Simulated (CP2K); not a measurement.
# SnS (SMILES [S][Sn]) at PBE0/TZV2P-MOLOPT-PBE0-GTH (core potential)

Aim: the energy change on altering one bond length of SnS at PBE0/TZV2P-MOLOPT-PBE0-GTH (core potential), from 2 runs. 

The calculation is run with CP2K 2026.2.

8 further runs of the same task are left out: 6 that didn't finish, 2 set aside as unsound or not needed.

## (1) The structure to begin with

SnS has 2 atoms, charge 0, and is taken as a singlet. SMILES: `[S][Sn]`. The bond length is the measured one.

Bond lengths: S1–Sn2 2.209 Å.

## (2) A single-point energy at PBE0/TZV2P-MOLOPT-PBE0-GTH (core potential)

Contents of mol.inp:

```
&GLOBAL
    PROJECT mol
    RUN_TYPE ENERGY
    PRINT_LEVEL MEDIUM
&END GLOBAL

&FORCE_EVAL
    METHOD QUICKSTEP
    &DFT
        BASIS_SET_FILE_NAME BASIS_MOLOPT_UZH
        BASIS_SET_FILE_NAME BASIS_ADMM_UZH
        POTENTIAL_FILE_NAME POTENTIAL_UZH
        CHARGE 0
        MULTIPLICITY 1
        &QS
            METHOD GPW
            EPS_DEFAULT 1.0E-10
        &END QS
        &MGRID
            CUTOFF 400
            REL_CUTOFF 50
            NGRIDS 4
        &END MGRID
        &POISSON
            PERIODIC NONE
            POISSON_SOLVER MULTIPOLE
        &END POISSON
        &SCF
            SCF_GUESS ATOMIC
            EPS_SCF 1.0E-06
            MAX_SCF 100
            ADDED_MOS 3
            &DIAGONALIZATION
                ALGORITHM STANDARD
            &END DIAGONALIZATION
            &MIXING
                METHOD DIRECT_P_MIXING
                ALPHA 0.4
            &END MIXING
        &END SCF
        &XC
            &XC_FUNCTIONAL
                &PBE
                    SCALE_X 0.75
                    SCALE_C 1.0
                &END PBE
            &END XC_FUNCTIONAL
            &HF
                FRACTION 0.25
                &SCREENING
                    EPS_SCHWARZ 1.0E-09
                    SCREEN_ON_INITIAL_P F
                &END SCREENING
                &INTERACTION_POTENTIAL
                    POTENTIAL_TYPE COULOMB
                &END INTERACTION_POTENTIAL
                &MEMORY
                    MAX_MEMORY 1050
                &END MEMORY
            &END HF
        &END XC
        &AUXILIARY_DENSITY_MATRIX_METHOD
            ADMM_TYPE ADMMS
            EXCH_CORRECTION_FUNC PBEX
        &END AUXILIARY_DENSITY_MATRIX_METHOD
        &PRINT
            &MOMENTS
                PERIODIC F
                REFERENCE COM
                MAX_MOMENT 1
            &END MOMENTS
            &MO ON
                ENERGIES T
                OCCUPATION_NUMBERS T
                NDIGITS 6
                &EACH
                    QS_SCF 0
                &END EACH
                ADD_LAST NUMERIC
            &END MO
            &HIRSHFELD OFF
            &END HIRSHFELD
        &END PRINT
    &END DFT
    &SUBSYS
        &CELL
            ABC [angstrom] 7 7 9.2
            PERIODIC NONE
        &END CELL
        &COORD
            S      3.500000     3.500000     3.495487
            Sn     3.500000     3.500000     5.704513
        &END COORD
        &KIND S
            BASIS_SET ORB TZV2P-MOLOPT-PBE0-GTH-q6
            BASIS_SET AUX_FIT admm-tzp-q6
            POTENTIAL GTH-PBE0-q6
        &END KIND
        &KIND Sn
            BASIS_SET ORB TZV2P-MOLOPT-PBE0-GTH-q4
            BASIS_SET AUX_FIT admm-tzp-q4
            POTENTIAL GTH-PBE0-q4
        &END KIND
    &END SUBSYS
&END FORCE_EVAL
```

Started as:

```console
$ OMP_NUM_THREADS=1 cp2k.psmp -i mol.inp > mol.out 2>&1
```

What it wrote:

```text
CP2K| version string:                                       CP2K version 2026.2
[...]
 GLOBAL| Method name                                                        CP2K
[...]
 GLOBAL| Run type                                                         ENERGY
[...]
 DFT| Spin restricted Kohn-Sham (RKS) calculation                            RKS
 DFT| Multiplicity                                                             1
[...]
 DFT| Charge                                                                   0
[...]
 FUNCTIONAL| PBE:
 QS| Method:                                                                 GPW
[...]
 QS| Density cutoff [a.u.]:                                                200.0
[...]
 QS| Relative density cutoff [a.u.]:                                        25.0
[...]
                             - Atoms:                                          2
[...]
                             - Spherical basis functions:                     58
[...]
 Number of electrons:                                                         10
[...]
     1 P_Mix/Diag. 0.40E+00    1.6     0.91838904       -13.2209483150 -1.32E+01
[...]
    16 DIIS/Diag.  0.52E-06    1.2     0.00000044       -13.6863912209 -1.07E-14
  *** SCF run converged in    16 steps ***
[...]
  Overlap energy of the core charge distribution:               0.00000008446069
  Self energy of the core charge distribution:                -31.43034871723899
  Core Hamiltonian energy:                                      6.81072825451620
  Hartree energy:                                              14.10171067478874
  Exchange-correlation energy:                                 -2.46283633507231
  Hartree-Fock Exchange energy:                                -0.70564518238250
  Total energy:                                               -13.68639122092817
[...]
                     Mulliken Population Analysis
 #  Atom  Element  Kind  Atomic population                           Net charge
       1     S        1          6.473425                             -0.473425
       2     Sn       2          3.526575                              0.473425
 # Total charge                             10.000000                  0.000000
[...]
  Dipole moment [Debye]
    X= -0.7607646E-06 Y= -0.2755667E-06 Z=  0.3429474E+01  Total=      3.4294743
 ENERGY| Total FORCE_EVAL ( QS ) energy [hartree]            -13.686391220928169
[...]
```

Run time: 21 s. Hardware: 1 thread of Arm Neoverse V1, shared host; peak memory 0.55 GiB.

## (3) The distorted shape

Contents of molecule.xyz:

```xyz
2

S      0.000000     0.000000    -2.650874
Sn     0.000000     0.000000     2.209026
```

Contents of job.inp:

```
&GLOBAL
  PROJECT job
  RUN_TYPE ENERGY
  PRINT_LEVEL MEDIUM
&END
&FORCE_EVAL
  METHOD Quickstep
  &DFT
    BASIS_SET_FILE_NAME BASIS_MOLOPT_UZH
    BASIS_SET_FILE_NAME BASIS_ADMM_UZH
    POTENTIAL_FILE_NAME POTENTIAL_UZH
    &QS
      METHOD GPW
      EPS_DEFAULT 1.0E-10
    &END
    &MGRID
      CUTOFF 400
      REL_CUTOFF 50
      NGRIDS 4
    &END
    &POISSON
      PERIODIC NONE
      POISSON_SOLVER MULTIPOLE
    &END
    &SCF
      SCF_GUESS ATOMIC
      EPS_SCF 1.0E-06
      MAX_SCF 40
      &OT
        MINIMIZER CG
        PRECONDITIONER FULL_SINGLE_INVERSE
      &END
      &OUTER_SCF
        EPS_SCF 1.0E-06
        MAX_SCF 10
      &END
    &END
    &XC
      &XC_FUNCTIONAL
        &PBE
          SCALE_X 0.75
          SCALE_C 1.0
        &END
      &END
      &HF
        FRACTION 0.25
        &SCREENING
          EPS_SCHWARZ 1.0E-09
        &END
        &MEMORY
          MAX_MEMORY 1050
        &END
      &END
    &END
    &AUXILIARY_DENSITY_MATRIX_METHOD
      ADMM_TYPE ADMMS
      EXCH_CORRECTION_FUNC PBEX
    &END
    &PRINT
      &MOMENTS
        PERIODIC F
        REFERENCE COM
        MAX_MOMENT 1
      &END
      &MO_CUBES
        NLUMO 3
        NHOMO -1
        WRITE_CUBE F
      &END
      &HIRSHFELD OFF
      &END
    &END
  &END
  &SUBSYS
    &CELL
      ABC 7 7 11.9
      PERIODIC NONE
    &END
    &TOPOLOGY
      COORD_FILE_NAME molecule.xyz
      COORD_FILE_FORMAT XYZ
      &CENTER_COORDINATES
      &END
    &END
    &KIND S
      BASIS_SET ORB TZV2P-MOLOPT-PBE0-GTH-q6
      BASIS_SET AUX_FIT admm-tzp-q6
      POTENTIAL GTH-PBE0-q6
    &END
    &KIND Sn
      BASIS_SET ORB TZV2P-MOLOPT-PBE0-GTH-q4
      BASIS_SET AUX_FIT admm-tzp-q4
      POTENTIAL GTH-PBE0-q4
    &END
  &END
&END
```

Started as:

```console
$ OMP_NUM_THREADS=1 cp2k.psmp -i job.inp -o job.out
```

What it wrote:

```text
CP2K| version string:                                       CP2K version 2026.2
[...]
 GLOBAL| Method name                                                        CP2K
[...]
 GLOBAL| Run type                                                         ENERGY
[...]
 DFT| Spin restricted Kohn-Sham (RKS) calculation                            RKS
 DFT| Multiplicity                                                             1
[...]
 DFT| Charge                                                                   0
[...]
 FUNCTIONAL| PBE:
 QS| Method:                                                                 GPW
[...]
 QS| Density cutoff [a.u.]:                                                200.0
[...]
 QS| Relative density cutoff [a.u.]:                                        25.0
[...]
                             - Atoms:                                          2
[...]
                             - Spherical basis functions:                     58
[...]
 Number of electrons:                                                         10
[...]
     1 OT CG       0.80E-01    1.9     0.14566938       -13.1623995503 -1.32E+01
[...]
    30 OT CG       0.83E-01    1.5     0.00000082       -13.4286132599 -2.08E-11
  *** SCF run converged in    30 steps ***
[...]
  Overlap energy of the core charge distribution:               0.00000000000000
  Self energy of the core charge distribution:                -31.43034871723899
  Core Hamiltonian energy:                                      6.67658690607622
  Hartree energy:                                              14.34302955178367
  Exchange-correlation energy:                                 -2.35127602202325
  Hartree-Fock Exchange energy:                                -0.66660497846076
  Total energy:                                               -13.42861325986311
[...]
                     Mulliken Population Analysis
 #  Atom  Element  Kind  Atomic population                           Net charge
       1     S        1          6.370805                             -0.370805
       2     Sn       2          3.629195                              0.370805
 # Total charge                             10.000000                 -0.000000
[...]
  Dipole moment [Debye]
    X= -0.1764227E-05 Y=  0.5336981E-05 Z=  0.8880427E+01  Total=      8.8804267
[...]
 HOMO - LUMO gap [eV] :    0.797530
 ENERGY| Total FORCE_EVAL ( QS ) energy [hartree]            -13.428613259863107
[...]
```

Run time: 6.4 min. Hardware: 1 thread of Arm Neoverse V1, shared host; peak memory 0.62 GiB.

## (4) Outcome

Level: PBE0/TZV2P-MOLOPT-PBE0-GTH (core potential).

| quantity | value |
| --- | --- |
| first shape: total energy | -13.68639 Eh |
| first shape: dipole moment | 3.43 D |
| first shape: HOMO energy | -7.09 eV |
| first shape: LUMO energy | -2.32 eV |
| first shape: HOMO–LUMO gap | 4.76 eV |
| distorted shape: total energy | -13.42861 Eh |
| distorted shape: dipole moment | 8.88 D |
| distorted shape: HOMO energy | -5.09 eV |
| distorted shape: LUMO energy | -4.29 eV |
| distorted shape: HOMO–LUMO gap | 0.80 eV |
| energy change with the S1–Sn2 bond stretched from 2.209 to 4.860 Å | 7.014 eV |

One bond (distorted shape) is far stretched, which a spin-restricted single reference describes badly; a broken-symmetry solution may lie lower. With the S1–Sn2 bond stretched from 2.209 to 4.860 Å the energy rises by 7.01 eV (162 kcal/mol). The first shape isn't relaxed at this level, so the change isn't measured from a minimum. A restricted reference can't describe the breaking bond well at this length.
